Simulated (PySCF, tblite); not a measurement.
# C8H16N2: Lewis adducts

Wanted: Lewis adducts for C8H16N2 (`CC1=NN(CC(C)C)CC1`).

Programs: tblite 0.8.0 and PySCF 2.14.0, with routines of our own; each step states its level. All values are computed. Atoms count from 0.

### Step 1. The starting structure

26 atoms, charge 0, multiplicity 1; geometry from: start built from the parent or by distance geometry.

### Step 2. Geometry optimisation with GFN2-xTB

The job: settings as JSON, then the geometry in Å.

```
{"job": {"kind": "relax", "xc": "GFN2-xTB", "basis": "xTB"}, "charge": 0, "multiplicity": 1}
C     -3.599200     0.073200     1.672300
C     -2.405800     0.074200     0.798400
N     -1.177200     0.198700     1.296600
N     -0.345300     0.117400     0.201100
C      1.001700     0.634500     0.383000
C      2.020700    -0.007200    -0.582100
C      2.196500    -1.494300    -0.301000
C      3.391900     0.712000    -0.433100
C     -1.058600     0.204300    -1.040700
C     -2.496800    -0.148600    -0.652900
H     -3.355900     0.263400     2.713900
H     -4.128400    -0.894200     1.602900
H     -4.303400     0.867200     1.348200
H      1.319700     0.482300     1.404700
H      0.938200     1.736600     0.200300
H      1.688800     0.112600    -1.589700
H      2.942300    -1.935500    -0.957500
H      1.251800    -2.049900    -0.446900
H      2.521200    -1.669700     0.748900
H      3.294700     1.770800    -0.666300
H      4.109000     0.285400    -1.120500
H      3.773100     0.620700     0.578900
H     -0.990300     1.260700    -1.372600
H     -0.660400    -0.482100    -1.790300
H     -3.229800     0.511600    -1.121300
H     -2.740400    -1.199100    -0.847900
```

Launch:

```
> OMP_NUM_THREADS=1 python redox_run.py task.json out
```

The driver reads the jobs from task.json and runs them one after another.

Output:

```text
step      E/eV     max force
  0    -846.69257    3.823
  1    -846.91805    2.565
  2    -846.97116    0.684
  3    -846.98890    0.436
  4    -847.00607    0.206
  5    -847.01164    0.236
  6    -847.01602    0.168
  7    -847.01970    0.156
  8    -847.02302    0.131
  9    -847.02534    0.114
 10    -847.02711    0.103
 11    -847.02885    0.131
 12    -847.03087    0.137
 13    -847.03289    0.121
 14    -847.03474    0.114
 15    -847.03672    0.114
 16    -847.03920    0.112
 17    -847.04188    0.114
 18    -847.04397    0.096
 19    -847.04517    0.083
 20    -847.04600    0.081
 21    -847.04692    0.078
 22    -847.04796    0.073
 23    -847.04896    0.075
 24    -847.04984    0.082
 25    -847.05067    0.068
 26    -847.05149    0.080
 27    -847.05223    0.065
 28    -847.05287    0.065
 29    -847.05347    0.066
 30    -847.05414    0.066
 31    -847.05491    0.066
 32    -847.05573    0.074
 33    -847.05652    0.079
 34    -847.05726    0.064
 35    -847.05796    0.054
 36    -847.05860    0.052
 37    -847.05922    0.059
 38    -847.05984    0.062
 39    -847.06044    0.056
 40    -847.06096    0.045
 41    -847.06136    0.038
 42    -847.06169    0.033
 43    -847.06199    0.038
 44    -847.06226    0.042
 45    -847.06249    0.039
 46    -847.06273    0.037
 47    -847.06297    0.032
 48    -847.06318    0.030
 49    -847.06334    0.020
 50    -847.06346    0.021
 51    -847.06357    0.024
 52    -847.06365    0.022
 53    -847.06371    0.017
 54    -847.06377    0.016
 55    -847.06384    0.022
 56    -847.06392    0.022
 57    -847.06400    0.023
 58    -847.06407    0.020
 59    -847.06414    0.017
 60    -847.06423    0.020
 61    -847.06432    0.019
 62    -847.06440    0.022
 63    -847.06448    0.025
 64    -847.06458    0.024
 65    -847.06471    0.028
 66    -847.06485    0.025
 67    -847.06500    0.026
 68    -847.06514    0.027
 69    -847.06530    0.027
 70    -847.06546    0.030
 71    -847.06560    0.026
 72    -847.06570    0.025
 73    -847.06580    0.018
 74    -847.06590    0.019
 75    -847.06599    0.020
 76    -847.06605    0.021
 77    -847.06610    0.019
 78    -847.06617    0.017
 79    -847.06625    0.016
 80    -847.06633    0.015
 81    -847.06639    0.015
 82    -847.06645    0.015
 83    -847.06652    0.017
 84    -847.06658    0.014
 85    -847.06661    0.014
 86    -847.06663    0.011
 87    -847.06665    0.010
 88    -847.06668    0.011
 89    -847.06671    0.010
 90    -847.06674    0.012
 91    -847.06676    0.013
 92    -847.06680    0.014
 93    -847.06686    0.017
 94    -847.06694    0.022
 95    -847.06704    0.021
 96    -847.06714    0.018
 97    -847.06725    0.019
 98    -847.06734    0.017
 99    -847.06740    0.016
100    -847.06745    0.013
101    -847.06749    0.012
102    -847.06753    0.012
103    -847.06757    0.014
104    -847.06760    0.016
105    -847.06763    0.014
106    -847.06766    0.014
107    -847.06770    0.015
108    -847.06774    0.013
109    -847.06778    0.012
110    -847.06782    0.013
111    -847.06787    0.016
112    -847.06791    0.015
113    -847.06795    0.010
114    -847.06796    0.006
```

Relaxation path: (not every step is listed)

| step | energy from step 0 (eV) | largest force (eV/Å) |
| --- | --- | --- |
| 0 | 0.0000 | 3.8234 |
| 1 | -0.2255 | 2.5645 |
| 2 | -0.2786 | 0.6839 |
| 3 | -0.2963 | 0.4359 |
| 4 | -0.3135 | 0.2058 |
| 5 | -0.3191 | 0.2362 |
| 6 | -0.3234 | 0.1679 |
| 7 | -0.3271 | 0.1564 |
| 8 | -0.3304 | 0.1307 |
| 18 | -0.3514 | 0.0955 |
| 28 | -0.3603 | 0.0646 |
| 38 | -0.3673 | 0.0624 |
| 48 | -0.3706 | 0.0305 |
| 58 | -0.3715 | 0.0197 |
| 68 | -0.3726 | 0.0267 |
| 78 | -0.3736 | 0.0172 |
| 88 | -0.3741 | 0.0108 |
| 98 | -0.3748 | 0.0166 |
| 108 | -0.3752 | 0.0132 |
| 109 | -0.3752 | 0.0120 |
| 110 | -0.3752 | 0.0134 |
| 111 | -0.3753 | 0.0157 |
| 112 | -0.3753 | 0.0150 |
| 113 | -0.3754 | 0.0105 |
| 114 | -0.3754 | 0.0061 |

Close pairs (by a distance rule), those that changed most:

| bond | before (Å) | after (Å) | change (Å) |
| --- | --- | --- | --- |
| C1–N2 | 1.332 | 1.272 | -0.060 |
| C1–C9 | 1.471 | 1.518 | +0.047 |
| N3–C8 | 1.435 | 1.469 | +0.034 |
| C5–C7 | 1.556 | 1.526 | -0.029 |
| C5–H15 | 1.068 | 1.096 | +0.028 |
| C6–H18 | 1.113 | 1.088 | -0.025 |
| N2–N3 | 1.378 | 1.357 | -0.021 |
| C0–H12 | 1.110 | 1.090 | -0.019 |

The end geometry stands in the next job.

### Step 3. Vibrational analysis with GFN2-xTB

The job: settings as JSON, then the geometry in Å.

```
{"job": {"kind": "ir", "xc": "GFN2-xTB", "basis": "xTB"}, "charge": 0, "multiplicity": 1}
C     -3.521715    -0.026839     1.748960
C     -2.375544     0.024130     0.809187
N     -1.156674     0.029229     1.173264
N     -0.324172    -0.016874     0.102358
C      0.947943     0.637810     0.262779
C      2.045140    -0.035055    -0.570078
C      2.214845    -1.490203    -0.145366
C      3.354927     0.732698    -0.415051
C     -1.079002     0.197953    -1.139483
C     -2.538433     0.030805    -0.700374
H     -3.157170    -0.034195     2.771698
H     -4.117466    -0.923012     1.573966
H     -4.168553     0.838601     1.602879
H      1.198214     0.574103     1.323642
H      0.881123     1.704095    -0.014836
H      1.745423    -0.007721    -1.623643
H      2.939236    -1.994211    -0.781225
H      1.264368    -2.012394    -0.212003
H      2.561707    -1.542801     0.884002
H      3.235243     1.768321    -0.726638
H      4.135633     0.280251    -1.021981
H      3.677655     0.721786     0.623881
H     -0.881408     1.204943    -1.533805
H     -0.771507    -0.535522    -1.887126
H     -3.191101     0.836751    -1.038404
H     -2.960804    -0.917420    -1.040054
```

Output:

```text
mode    cm-1     km/mol
  1      41.9      0.17
  2      58.4      1.23
  3      91.9      2.32
  4     125.4      0.04
  5     141.0      0.35
  6     196.5      0.25
  7     207.3      5.13
  8     224.7      0.35
  9     266.4      3.38
 10     298.1      2.42
 11     338.2      3.17
 12     373.5      1.08
 13     424.1      1.01
 14     440.9      2.78
 15     501.2      7.00
 16     617.8      3.24
 17     702.1      4.81
 18     829.4      4.25
 19     871.2      6.51
 20     889.7      3.12
 21     905.7      9.31
 22     929.7     15.28
 23     949.9      2.53
 24     976.9      1.46
 25     980.8      8.52
 26     992.2      9.23
 27    1020.0      2.37
 28    1054.6      6.76
 29    1065.4      8.33
 30    1092.3     99.88
 31    1118.5      7.80
 32    1154.2     12.33
 33    1178.3      0.19
 34    1186.4      4.48
 35    1197.2     19.72
 36    1206.2     37.17
 37    1236.7      8.98
 38    1253.6      0.62
 39    1299.6     27.95
 40    1303.7     37.84
 41    1330.6     35.98
 42    1344.5     26.40
 43    1354.0     15.81
 44    1395.9     15.97
 45    1406.4      5.30
 46    1419.8      4.79
 47    1459.3      1.92
 48    1463.5      1.78
 49    1468.3      6.04
 50    1471.2      4.59
 51    1491.2      0.13
 52    1493.9      0.79
 53    1497.5      1.05
 54    1505.1      2.57
 55    1507.7      4.91
 56    1703.5     32.34
 57    2815.0    103.41
 58    2865.5     61.44
 59    2930.1     39.23
 60    2953.7     31.10
 61    2967.7     50.11
 62    2982.5     35.61
 63    2987.4     31.27
 64    2989.6     28.09
 65    3003.5     50.88
 66    3027.0     31.76
 67    3030.4      4.23
 68    3033.5     66.96
 69    3037.6     47.80
 70    3040.3     58.60
 71    3052.0     24.80
 72    3062.5     17.73
ZPE 603.113  H(298)-E 636.332  G(298)-E 507.240 kJ/mol  S 432.98 J/(mol K)
```

Which atoms move in the most intense modes:

| cm⁻¹ | km/mol | atoms |
| --- | --- | --- |
| 1092 | 99.9 | N2 26 %, N3 17 %, H13 10 % |
| 2815 | 103.4 | H14 93 % |
| 2866 | 61.4 | H22 90 % |
| 2968 | 50.1 | H23 78 % |
| 3004 | 50.9 | H12 53 %, H11 42 % |
| 3034 | 67.0 | H16 55 %, H21 24 %, H19 12 % |
| 3038 | 47.8 | H18 52 %, H20 30 % |
| 3040 | 58.6 | H20 41 %, H18 27 %, H21 15 % |

### Step 4. Optimising the geometry at PBE0-D3(BJ)/ma-def2-SVP

The job, as its differences from that of step 3:

```diff
@@ -1,2 +1,2 @@
-{"job": {"kind": "ir", "xc": "GFN2-xTB", "basis": "xTB"}, "charge": 0, "multiplicity": 1}
+{"job": {"xc": "PBE0", "basis": "ma-def2-SVP", "d3": "d3bj", "grid": 1, "kind": "geom"}, "charge": 0, "multiplicity": 1}
 C     -3.521715    -0.026839     1.748960
```

Output:

```text
step   0  E = -423.18268754  max force = 0.013195
step   1  E = -423.18583115  max force = 0.002846
step   2  E = -423.18614741  max force = 0.001130
step   3  E = -423.18623355  max force = 0.000312
step   4  E = -423.18626690  max force = 0.000372
step   5  E = -423.18631199  max force = 0.000304
step   6  E = -423.18632242  max force = 0.000165
optimisation converged
```

It took 4.3 min on 1 thread of Arm Neoverse V2, shared host; peak memory 1.3 GiB.

Along the way:

| step | energy from step 0 (eV) | largest force component (eV/Å) |
| --- | --- | --- |
| 0 | 0.0000 | 0.6785 |
| 1 | -0.0855 | 0.1463 |
| 2 | -0.0941 | 0.0581 |
| 3 | -0.0965 | 0.0160 |
| 4 | -0.0974 | 0.0191 |
| 5 | -0.0986 | 0.0156 |
| 6 | -0.0989 | 0.0085 |

Close pairs (by a distance rule), those that changed most:

| bond | before (Å) | after (Å) | change (Å) |
| --- | --- | --- | --- |
| C6–H18 | 1.088 | 1.103 | +0.015 |
| C7–H21 | 1.088 | 1.103 | +0.015 |
| N2–N3 | 1.357 | 1.371 | +0.014 |
| C9–H25 | 1.092 | 1.106 | +0.014 |
| C0–H11 | 1.090 | 1.104 | +0.013 |
| C6–H16 | 1.088 | 1.101 | +0.013 |
| C7–H19 | 1.088 | 1.101 | +0.013 |
| C7–H20 | 1.087 | 1.101 | +0.013 |

The next job starts from the end point, and lists it.

| at the end point | value |
| --- | --- |
| point group (found at 0.08 Å tolerance) | C1 |
| rotational constants (GHz, main isotopes) | 3.343, 0.634, 0.608 |
| dipole moment (D) | 2.10 |

### Step 5. Single point (C8H16N2): wB97X-D3(BJ)/ma-def2-SVP

Geometry: PBE0-D3(BJ)/ma-def2-SVP.

The job: settings as JSON, then the geometry in Å.

```
{"job": {"kind": "sp", "xc": "wB97X", "basis": "ma-def2-SVP", "d3": "d3bj", "grid": 2}, "charge": 0, "multiplicity": 1}
C     -3.611196     0.163129     1.653554
C     -2.421175     0.087540     0.768301
N     -1.217542     0.126633     1.208788
N     -0.331241    -0.063301     0.179766
C      0.950939     0.566220     0.370221
C      2.043700    -0.012974    -0.526139
C      2.224942    -1.507070    -0.293731
C      3.344858     0.752087    -0.317334
C     -1.021839     0.157938    -1.087274
C     -2.468947    -0.155455    -0.721170
H     -3.302039     0.330388     2.693516
H     -4.199503    -0.769487     1.607062
H     -4.283750     0.980685     1.346061
H      1.221574     0.424438     1.428239
H      0.878412     1.664279     0.198566
H      1.735136     0.137939    -1.577756
H      2.959123    -1.933479    -0.994705
H      1.273732    -2.045762    -0.413204
H      2.586230    -1.700421     0.730103
H      3.222650     1.827853    -0.519198
H      4.138191     0.374425    -0.980310
H      3.701327     0.644864     0.720744
H     -0.914073     1.220532    -1.398330
H     -0.615138    -0.475497    -1.888173
H     -3.209097     0.463915    -1.248930
H     -2.724583    -1.213834    -0.916500
```

Output:

```text
coarse grid: 20736 points
cycle   1  E = -423.8081669240  dE =  1.680e+00  |g| = 3.607e-01  |ddm| = 6.660e+00
cycle   2  E = -423.8363870686  dE = -2.822e-02  |g| = 2.539e-01  |ddm| = 1.342e+00
cycle   3  E = -423.8482993892  dE = -1.191e-02  |g| = 8.585e-02  |ddm| = 5.514e-01
cycle   4  E = -423.8499773680  dE = -1.678e-03  |g| = 2.686e-02  |ddm| = 1.690e-01
cycle   5  E = -423.8501444469  dE = -1.671e-04  |g| = 7.198e-03  |ddm| = 8.054e-02
cycle   6  E = -423.8501594077  dE = -1.496e-05  |g| = 2.675e-03  |ddm| = 1.983e-02
cycle   7  E = -423.8501614593  dE = -2.052e-06  |g| = 1.000e-03  |ddm| = 1.161e-02
final grid: 197600 points
cycle   8  E = -423.8914070249  dE = -3.055e-05  |g| = 2.687e-03  |ddm| = 1.009e-01
cycle   9  E = -423.8914083438  dE = -1.319e-06  |g| = 1.719e-03  |ddm| = 1.642e-02
cycle  10  E = -423.8914090704  dE = -7.266e-07  |g| = 2.613e-04  |ddm| = 4.287e-03
cycle  11  E = -423.8914090863  dE = -1.594e-08  |g| = 1.646e-04  |ddm| = 1.915e-03
cycle  12  E = -423.8914090924  dE = -6.035e-09  |g| = 2.349e-05  |ddm| = 5.567e-04
converged SCF energy = -423.8914090924
```

Wall time 30 s (1 thread of Arm Neoverse V2, shared host); peak memory 1.3 GiB.

[end of part 1 of 3]
